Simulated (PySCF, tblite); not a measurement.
# C₃H₉B: Lewis adducts, NMR shifts, part 3 of 4

tblite 0.8.0 and PySCF 2.14.0. Atoms count from 0.

## 21. Single point (C₅H₁₅BO): wB97X-D3(BJ)/ma-def2-SVP in dichloromethane

Geometry: PBE0-D3(BJ)/ma-def2-SVP.

Job settings and geometry (Å):

```
{"job": {"kind": "sp", "xc": "wB97X", "basis": "ma-def2-SVP", "d3": "d3bj", "grid": 2, "solvent": "dichloromethane"}, "charge": 0, "multiplicity": 1}
C     -0.404150     1.355072     0.532971
B      0.029028    -0.057788    -0.090644
C      1.501622    -0.582721     0.269749
C     -1.092698    -1.204363    -0.098077
H      0.363200     2.142791     0.443349
H     -0.567171     1.209500     1.615519
H     -1.353974     1.749888     0.133032
H      1.848639    -1.384434    -0.403911
H      1.456376    -1.025063     1.280275
H      2.281321     0.196046     0.318308
H     -0.849689    -2.048042    -0.766540
H     -1.135961    -1.623336     0.922425
H     -2.115471    -0.858853    -0.324158
O      0.202418     0.330495    -1.894700
C      1.224569     1.241443    -2.246897
C     -0.984367     0.532856    -2.635009
H      2.110457     0.991727    -1.655384
H      1.454965     1.138609    -3.319244
H      0.917100     2.278833    -2.032333
H     -1.437678     1.508775    -2.391295
H     -1.680883    -0.270147    -2.376939
H     -0.756132     0.491448    -3.711878
```

Output:

```text
final grid: 159040 points
cycle   1  E = -299.5955944974  dE = -5.609e-04  |g| = 9.971e-03  |ddm| = 2.398e-01
cycle   2  E = -299.5956397550  dE = -4.526e-05  |g| = 6.161e-03  |ddm| = 4.761e-02
cycle   3  E = -299.5956486184  dE = -8.863e-06  |g| = 2.617e-03  |ddm| = 1.360e-02
cycle   4  E = -299.5956511630  dE = -2.545e-06  |g| = 7.687e-04  |ddm| = 8.916e-03
cycle   5  E = -299.5956513754  dE = -2.124e-07  |g| = 1.959e-04  |ddm| = 2.181e-03
cycle   6  E = -299.5956513900  dE = -1.460e-08  |g| = 3.292e-05  |ddm| = 4.461e-04
cycle   7  E = -299.5956513908  dE = -7.982e-10  |g| = 6.166e-06  |ddm| = 2.235e-04
converged SCF energy = -299.5956513908
```

It took 22 s on 1 thread of Arm Neoverse V1, shared host; peak memory 1.2 GiB.

## 22. Optimising the geometry with GFN2-xTB

This step treats C₄H₁₂B−, `C[B-](C)(C)C`.

Job settings and geometry (Å):

```
{"job": {"kind": "relax", "xc": "GFN2-xTB", "basis": "xTB"}, "charge": -1, "multiplicity": 1}
C     -0.311700     1.511500     0.275900
B     -0.016800    -0.004900     0.094400
C      1.502200    -0.515100     0.222400
C     -1.169900    -1.010000    -0.226600
H      0.513100     2.186200     0.075500
H     -0.575400     1.651300     1.346800
H     -1.221100     1.857200    -0.280100
H      1.930300    -0.350300    -0.784500
H      1.619200    -1.579200     0.464800
H      2.092400     0.102300     0.901100
H     -1.196600    -1.108500    -1.318200
H     -1.010300    -2.052000     0.171200
H     -2.178700    -0.672200     0.109400
C      0.084800     0.459500    -1.467900
H      1.107500     0.362800    -1.842800
H     -0.609800    -0.154900    -2.063800
H     -0.219400     1.534800    -1.552800
```

Output:

```text
step      E/eV     max force
  0    -433.53360    6.137
  1    -434.69055    2.772
  2    -435.61790    2.130
  3    -436.19760    1.631
  4    -436.64436    1.596
  5    -436.89568    1.144
  6    -437.03448    1.212
  7    -437.12956    1.002
  8    -437.19447    0.937
  9    -437.25174    0.960
 10    -437.32354    0.883
 11    -437.39973    0.821
 12    -437.46183    0.764
 13    -437.52908    0.799
 14    -437.56646    0.381
 15    -437.57968    0.233
 16    -437.58971    0.190
 17    -437.59518    0.180
 18    -437.59829    0.132
 19    -437.60027    0.102
 20    -437.60213    0.102
 21    -437.60359    0.097
 22    -437.60461    0.097
 23    -437.60543    0.078
 24    -437.60614    0.059
 25    -437.60682    0.068
 26    -437.60761    0.088
 27    -437.60865    0.099
 28    -437.61001    0.094
 29    -437.61160    0.100
 30    -437.61319    0.097
 31    -437.61454    0.116
 32    -437.61551    0.092
 33    -437.61611    0.055
 34    -437.61652    0.046
 35    -437.61693    0.063
 36    -437.61746    0.090
 37    -437.61825    0.091
 38    -437.61942    0.109
 39    -437.62122    0.117
 40    -437.62398    0.143
 41    -437.62795    0.224
 42    -437.63339    0.264
 43    -437.63952    0.230
 44    -437.63701    0.550
 45    -437.65083    0.250
 46    -437.65703    0.211
 47    -437.66936    0.327
 48    -437.67931    0.238
 49    -437.68639    0.401
 50    -437.69259    0.147
 51    -437.69591    0.151
 52    -437.70024    0.249
 53    -437.70294    0.226
 54    -437.70780    0.218
 55    -437.71336    0.204
 56    -437.71728    0.252
 57    -437.71896    0.292
 58    -437.72213    0.124
 59    -437.72337    0.084
 60    -437.72508    0.079
 61    -437.72593    0.072
 62    -437.72706    0.074
 63    -437.72809    0.067
 64    -437.72927    0.072
 65    -437.73015    0.073
 66    -437.73091    0.082
 67    -437.73145    0.047
 68    -437.73208    0.053
 69    -437.73262    0.072
 70    -437.73337    0.111
 71    -437.73449    0.109
 72    -437.73645    0.120
 73    -437.73940    0.128
 74    -437.74200    0.106
 75    -437.74332    0.106
 76    -437.74489    0.095
 77    -437.74608    0.082
 78    -437.74813    0.080
 79    -437.74902    0.089
 80    -437.75184    0.103
 81    -437.75346    0.092
 82    -437.75417    0.077
 83    -437.75467    0.051
 84    -437.75500    0.041
 85    -437.75577    0.053
 86    -437.75633    0.064
 87    -437.75759    0.093
 88    -437.75877    0.085
 89    -437.75976    0.050
 90    -437.76025    0.046
 91    -437.76064    0.044
 92    -437.76101    0.052
 93    -437.76131    0.038
 94    -437.76150    0.036
 95    -437.76166    0.054
 96    -437.76181    0.040
 97    -437.76200    0.029
 98    -437.76210    0.017
 99    -437.76215    0.020
100    -437.76220    0.023
101    -437.76229    0.024
102    -437.76247    0.033
103    -437.76279    0.052
104    -437.76324    0.068
105    -437.76377    0.065
106    -437.76437    0.075
107    -437.76497    0.087
108    -437.76568    0.101
109    -437.76689    0.122
110    -437.76914    0.169
111    -437.77250    0.193
112    -437.76971    0.476
113    -437.78026    0.203
114    -437.78665    0.299
115    -437.79123    0.181
116    -437.79419    0.111
117    -437.79663    0.211
118    -437.80056    0.140
119    -437.80520    0.111
120    -437.80768    0.124
121    -437.80812    0.183
122    -437.80906    0.099
123    -437.81063    0.071
124    -437.81166    0.062
125    -437.81264    0.081
126    -437.81327    0.073
127    -437.81454    0.054
128    -437.81549    0.083
129    -437.81606    0.104
130    -437.81696    0.091
131    -437.81782    0.051
132    -437.81807    0.030
133    -437.81821    0.027
134    -437.81826    0.028
135    -437.81832    0.019
136    -437.81838    0.020
137    -437.81846    0.026
138    -437.81855    0.026
139    -437.81862    0.021
140    -437.81866    0.012
141    -437.81868    0.011
142    -437.81870    0.012
143    -437.81873    0.014
144    -437.81877    0.016
145    -437.81882    0.018
146    -437.81888    0.022
147    -437.81897    0.023
148    -437.81907    0.019
149    -437.81918    0.022
150    -437.81930    0.022
151    -437.81941    0.020
152    -437.81950    0.019
153    -437.81959    0.022
154    -437.81967    0.023
155    -437.81974    0.021
156    -437.81979    0.012
157    -437.81981    0.009
```

The steps of the relaxation: (not every step is listed)

```tsv
step	energy from step 0 (eV)	largest force (eV/Å)
0	0.0000	6.1374
1	-1.1569	2.7715
2	-2.0843	2.1301
3	-2.6640	1.6308
4	-3.1108	1.5962
5	-3.3621	1.1443
6	-3.5009	1.2123
7	-3.5960	1.0023
8	-3.6609	0.9367
22	-4.0710	0.0973
36	-4.0839	0.0898
50	-4.1590	0.1470
64	-4.1957	0.0723
78	-4.2145	0.0795
92	-4.2274	0.0524
106	-4.2308	0.0749
120	-4.2741	0.1236
134	-4.2847	0.0281
148	-4.2855	0.0193
152	-4.2859	0.0190
153	-4.2860	0.0218
154	-4.2861	0.0230
155	-4.2861	0.0211
156	-4.2862	0.0119
157	-4.2862	0.0092
```

Distances of close pairs at the start and the end, largest changes first:

```tsv
bond	before (Å)	after (Å)	change (Å)
C0–B1	1.555	1.651	+0.096
B1–C3	1.563	1.651	+0.088
B1–C2	1.607	1.652	+0.044
C3–H11	1.127	1.094	-0.033
C13–H16	1.121	1.094	-0.027
C0–H6	1.121	1.094	-0.027
C3–H12	1.116	1.094	-0.022
B1–C13	1.633	1.651	+0.018
```

The final coordinates are the input of the step that follows.

## 23. Vibrational analysis with GFN2-xTB

Job settings and geometry (Å):

```
{"job": {"kind": "ir", "xc": "GFN2-xTB", "basis": "xTB"}, "charge": -1, "multiplicity": 1}
C     -0.304116     1.406061     0.648683
B      0.022466     0.129110    -0.345846
C      1.440413    -0.584007     0.111124
C     -1.206722    -0.968590    -0.240848
H      0.490177     2.157739     0.634691
H     -0.425136     1.098080     1.691101
H     -1.226751     1.920662     0.365446
H      1.688016    -1.446118    -0.514317
H      1.408299    -0.945454     1.142794
H      2.289034     0.102527     0.046182
H     -1.045571    -1.837455    -0.885133
H     -1.330183    -1.351960     0.776028
H     -2.168743    -0.537403    -0.531765
C      0.152700     0.667266    -1.901398
H      0.949047     1.408074    -2.016360
H      0.374922    -0.141645    -2.603027
H     -0.768152     1.141541    -2.252602
```

Output:

```text
mode    cm-1     km/mol
  1     130.5      0.00
  2     164.1      0.00
  3     167.2      0.00
  4     169.4      0.00
  5     243.7      0.00
  6     245.1      0.00
  7     316.9      0.67
  8     318.0      0.65
  9     318.5      0.64
 10     623.6      0.00
 11     780.9      0.46
 12     781.8      0.51
 13     782.0      0.54
 14     799.0      0.00
 15     799.3      0.00
 16     799.5      0.00
 17     894.1      0.00
 18     894.1      0.00
 19    1083.2    158.43
 20    1084.1    158.78
 21    1084.3    158.69
 22    1379.1      3.11
 23    1379.3      3.20
 24    1379.5      3.22
 25    1399.3      0.00
 26    1550.2      0.02
 27    1550.3      0.01
 28    1550.5      0.02
 29    1551.7      0.00
 30    1552.0      0.00
 31    1560.8     14.67
 32    1561.0     14.45
 33    1561.1     14.63
 34    2923.0      0.07
 35    2923.4      0.30
 36    2923.8      0.96
 37    2932.4      1.04
 38    2932.9      1.96
 39    2940.2    426.39
 40    2940.6    415.87
 41    2941.0    417.67
 42    2956.0    240.87
 43    2956.2    226.03
 44    2957.2    218.60
 45    2970.7      0.72
ZPE 393.281  H(298)-E 417.882  G(298)-E 311.950 kJ/mol  S 355.30 J/(mol K)
```

Which atoms move in the most intense modes:

```tsv
cm⁻¹	km/mol	atoms
1084	158.8	B1 57 %
1084	158.7	B1 57 %
2940	426.4	H6 20 %, H16 17 %, H14 11 %, H12 11 %
2941	415.9	H8 25 %, H11 15 %, H10 13 %, H7 10 %
2941	417.7	H9 24 %, H15 18 %, H12 13 %, H7 12 %
2956	240.9	H4 24 %, H5 22 %, H6 19 %, H10 12 %
2956	226.0	H14 22 %, H15 19 %, H16 17 %, H11 16 %
2957	218.6	H9 24 %, H7 23 %, H8 20 %
```

## 24. Geometry optimisation at PBE0-D3(BJ)/ma-def2-SVP

This step treats C₄H₁₂B−, `C[B-](C)(C)C`.

The job, as its differences from that of step 23:

```diff
@@ -1,2 +1,2 @@
-{"job": {"kind": "ir", "xc": "GFN2-xTB", "basis": "xTB"}, "charge": -1, "multiplicity": 1}
+{"job": {"xc": "PBE0", "basis": "ma-def2-SVP", "d3": "d3bj", "grid": 1, "kind": "geom"}, "charge": -1, "multiplicity": 1}
 C     -0.304116     1.406061     0.648683
```

Output:

```text
step   0  E = -184.18886871  max force = 0.009776
step   1  E = -184.19069383  max force = 0.001471
step   2  E = -184.19070922  max force = 0.000126
step   3  E = -184.19071057  max force = 0.000060
optimisation converged
```

Wall time 35 s (1 thread of Arm Neoverse V1, shared host); peak memory 0.6 GiB.

Relaxation path:

```tsv
step	energy from step 0 (eV)	largest force component (eV/Å)
0	0.0000	0.5027
1	-0.0497	0.0756
2	-0.0501	0.0065
3	-0.0501	0.0031
```

Distances of close pairs at the start and the end, largest changes first:

```tsv
bond	before (Å)	after (Å)	change (Å)
C2–H9	1.093	1.109	+0.016
C2–H7	1.093	1.109	+0.016
C13–H15	1.094	1.109	+0.016
C3–H10	1.094	1.109	+0.016
C2–H8	1.094	1.109	+0.016
C3–H12	1.094	1.109	+0.016
C0–H4	1.094	1.109	+0.016
C0–H5	1.094	1.109	+0.016
```

The next job starts from the end point, and lists it.

```tsv
at the end point	value
point group (found at 0.08 Å tolerance)	Td (approximate: the rotational constants differ)
rotational constants (GHz, main isotopes)	3.875, 3.874, 3.873
```

## 25. Single point (C₄H₁₂B−): wB97X-D3(BJ)/ma-def2-SVP

Geometry: PBE0-D3(BJ)/ma-def2-SVP.

Job settings and geometry (Å):

```
{"job": {"kind": "sp", "xc": "wB97X", "basis": "ma-def2-SVP", "d3": "d3bj", "grid": 2}, "charge": -1, "multiplicity": 1}
C     -0.303534     1.413080     0.645341
B      0.019555     0.130572    -0.345327
C      1.435897    -0.582114     0.120537
C     -1.209619    -0.969099    -0.243657
H      0.501177     2.176194     0.615588
H     -0.411310     1.104761     1.705574
H     -1.244290     1.930742     0.366508
H      1.693227    -1.453398    -0.516201
H      1.394144    -0.952032     1.165628
H      2.294224     0.118546     0.064175
H     -1.037764    -1.848756    -0.897493
H     -1.337863    -1.358213     0.787334
H     -2.184996    -0.534215    -0.544116
C      0.156880     0.659423    -1.904831
H      0.969975     1.404884    -2.023060
H      0.379115    -0.169112    -2.608390
H     -0.774137     1.142958    -2.265605
```

Output:

```text
coarse grid: 12872 points
cycle   1  E = -184.4408164753  dE =  1.132e-01  |g| = 5.209e-01  |ddm| = 3.646e+00
cycle   2  E = -184.4773609391  dE = -3.654e-02  |g| = 4.373e-01  |ddm| = 1.955e+00
cycle   3  E = -184.5302455609  dE = -5.288e-02  |g| = 2.031e-02  |ddm| = 9.339e-01
cycle   4  E = -184.5304862154  dE = -2.407e-04  |g| = 2.825e-03  |ddm| = 8.275e-02
cycle   5  E = -184.5304892370  dE = -3.022e-06  |g| = 1.027e-03  |ddm| = 1.655e-02
final grid: 120504 points
cycle   6  E = -184.5500790860  dE = -2.129e-05  |g| = 2.812e-03  |ddm| = 3.128e-02
cycle   7  E = -184.5500801326  dE = -1.047e-06  |g| = 2.212e-03  |ddm| = 1.089e-02
cycle   8  E = -184.5500814528  dE = -1.320e-06  |g| = 1.129e-04  |ddm| = 3.190e-03
cycle   9  E = -184.5500814601  dE = -7.201e-09  |g| = 1.736e-05  |ddm| = 1.028e-03
converged SCF energy = -184.5500814601
```

Wall time 8 s (1 thread of Arm Neoverse V1, shared host); peak memory 0.84 GiB.

## 26. Single point (C4H12B−): wB97X-D3(BJ)/ma-def2-SVP in dichloromethane

Geometry: PBE0-D3(BJ)/ma-def2-SVP.

The job, as its differences from that of step 25:

```diff
@@ -1,2 +1,2 @@
-{"job": {"kind": "sp", "xc": "wB97X", "basis": "ma-def2-SVP", "d3": "d3bj", "grid": 2}, "charge": -1, "multiplicity": 1}
+{"job": {"kind": "sp", "xc": "wB97X", "basis": "ma-def2-SVP", "d3": "d3bj", "grid": 2, "solvent": "dichloromethane"}, "charge": -1, "multiplicity": 1}
 C     -0.303534     1.413080     0.645341
```

Output:

```text
final grid: 120504 points
cycle   1  E = -184.6181679905  dE = -6.744e-04  |g| = 1.914e-02  |ddm| = 3.375e-01
cycle   2  E = -184.6182415325  dE = -7.354e-05  |g| = 1.224e-02  |ddm| = 8.117e-02
cycle   3  E = -184.6182869932  dE = -4.546e-05  |g| = 1.720e-03  |ddm| = 2.311e-02
cycle   4  E = -184.6182887831  dE = -1.790e-06  |g| = 2.619e-04  |ddm| = 1.519e-02
cycle   5  E = -184.6182888192  dE = -3.609e-08  |g| = 8.233e-05  |ddm| = 7.148e-04
cycle   6  E = -184.6182888257  dE = -6.507e-09  |g| = 7.230e-06  |ddm| = 5.909e-04
converged SCF energy = -184.6182888257
```

Run time: 9.6 s. Hardware: 1 thread of Arm Neoverse V1, shared host; peak memory 1 GiB.

## 27. Single point (CH3−): wB97X-D3(BJ)/ma-def2-SVP in dichloromethane

Geometry: PBE0-D3(BJ)/ma-def2-SVP.

Job settings and geometry (Å):

```
{"job": {"kind": "sp", "xc": "wB97X", "basis": "ma-def2-SVP", "d3": "d3bj", "grid": 2, "solvent": "dichloromethane"}, "charge": -1, "multiplicity": 1}
C      0.132473    -0.101303     0.226832
H      0.872309    -0.010293    -0.598983
H     -0.683927    -0.781647    -0.101811
H     -0.300412     0.903247     0.428426
```

Output:

```text
final grid: 27328 points
cycle   1  E = -39.9322815961  dE = -2.580e-03  |g| = 3.734e-02  |ddm| = 2.533e-01
cycle   2  E = -39.9326501904  dE = -3.686e-04  |g| = 2.649e-02  |ddm| = 8.867e-02
cycle   3  E = -39.9328949759  dE = -2.448e-04  |g| = 5.641e-03  |ddm| = 3.165e-02
cycle   4  E = -39.9329491178  dE = -5.414e-05  |g| = 1.644e-03  |ddm| = 3.786e-02
cycle   5  E = -39.9329577283  dE = -8.611e-06  |g| = 3.713e-04  |ddm| = 1.754e-02
cycle   6  E = -39.9329580287  dE = -3.004e-07  |g| = 8.903e-05  |ddm| = 3.298e-03
cycle   7  E = -39.9329580415  dE = -1.277e-08  |g| = 1.698e-05  |ddm| = 5.828e-04
cycle   8  E = -39.9329580418  dE = -3.266e-10  |g| = 1.801e-06  |ddm| = 7.586e-05
converged SCF energy = -39.9329580418
```

It took 0.37 s on 1 thread of Arm Neoverse V1, shared host.

## 28. Lewis adducts: wB97X-D3(BJ)/ma-def2-SVP

This step combines the energies above: geometries from PBE0-D3(BJ)/ma-def2-SVP, zero-point and thermal terms from GFN2-xTB.

Job settings and geometry (Å):

```
{"job": {"kind": "la", "atoms": [1], "partners": ["H-", "F-", "Me2O", "CH3-"], "geom": {"xc": "PBE0", "basis": "ma-def2-SVP", "d3": "d3bj", "grid": 1}, "level": {"xc": "wB97X", "basis": "ma-def2-SVP", "d3": "d3bj", "solvents": ["dichloromethane"]}}, "charge": 0, "multiplicity": 1}
C     -0.327944     1.517651     0.281145
B     -0.006083    -0.013595     0.117393
C      1.484749    -0.507525     0.219162
C     -1.167380    -1.024634    -0.206033
H      0.516372     2.190059     0.064135
H     -0.564427     1.653021     1.355555
H     -1.221511     1.851408    -0.269066
H      1.918837    -0.359330    -0.789544
H      1.610217    -1.572329     0.466077
H      2.101708     0.104958     0.895820
H     -1.189689    -1.104506    -1.311350
H     -1.001846    -2.045293     0.171302
H     -2.167524    -0.674531     0.092839
```

Output (the driver's rows laid out field by field):

```text
Lewis adducts, wB97X-D3(BJ)/ma-def2-SVP // PBE0-D3(BJ)/ma-def2-SVP

row 1
  formula                 C3H10B
  charge                  -1
  multiplicity            1
  smiles                  C[BH-](C)C
  kept                    yes
  pieces                  1
  point_group             C3v
  partner                 H-
  start_atom              1
  bound_to                1 B 1.266
  nearest                 1 B 1.266
  parent_bonds_kept       yes
  electronic              221.6
  enthalpy                206.04
  free_energy             167.99
  solution                dichloromethane 105.79
  partner_charge          -0.122

row 2
  formula                 C3H9BF
  charge                  -1
  multiplicity            1
  smiles                  C[B-](C)(C)F
  kept                    yes
  pieces                  1
  point_group             C3v
  partner                 F-
  start_atom              1
  bound_to                1 B 1.481
  nearest                 1 B 1.481
  parent_bonds_kept       yes
  electronic              233.86
  enthalpy                231.9
  free_energy             190.14
  solution                dichloromethane 94.26
  partner_charge          -0.504

row 3
  formula                 C5H15BO
  charge                  0
  multiplicity            1
  smiles                  CB(C)C.COC
  kept                    no
  pieces                  2
  point_group             C1
  partner                 Me2O
  start_atom              1
  nearest                 1 B 1.853
  parent_bonds_kept       yes
  electronic              35.78
  enthalpy                25.46
  free_energy             -29.84
  solution                dichloromethane 25.6
  partner_charge          0.266

row 4
  formula                 C4H12B
  charge                  -1
  multiplicity            1
  smiles                  C[B-](C)(C)C
  kept                    yes
  pieces                  1
  point_group             Td
  partner                 CH3-
  start_atom              1
  bound_to                1 B 1.652
  nearest                 1 B 1.652
  parent_bonds_kept       yes
  electronic              310.58
  enthalpy                289.04
  free_energy             232.76
  solution                dichloromethane 195.12
  partner_charge          -0.269
```

It took 5.2 min on 1 thread of Arm Neoverse V1, shared host.

Some single points behind these values are not shown above.

Energy given off on binding (kJ/mol, gas phase, 298 K for the thermal columns):

```tsv
partner	nearest atom	electronic	enthalpy	free energy
H-	B1, 1.27 Å	221.6	206.0	168.0
F-	B1, 1.48 Å	233.9	231.9	190.1
Me2O	B1, 1.85 Å	35.8	25.5	-29.8
CH3-	B1, 1.65 Å	310.6	289.0	232.8
```

Enthalpies in a continuum (kJ/mol, same sign): dichloromethane: H- 105.8, F- 94.3, Me2O 25.6, CH3- 195.1.

(Continued in part 4 of 4.)
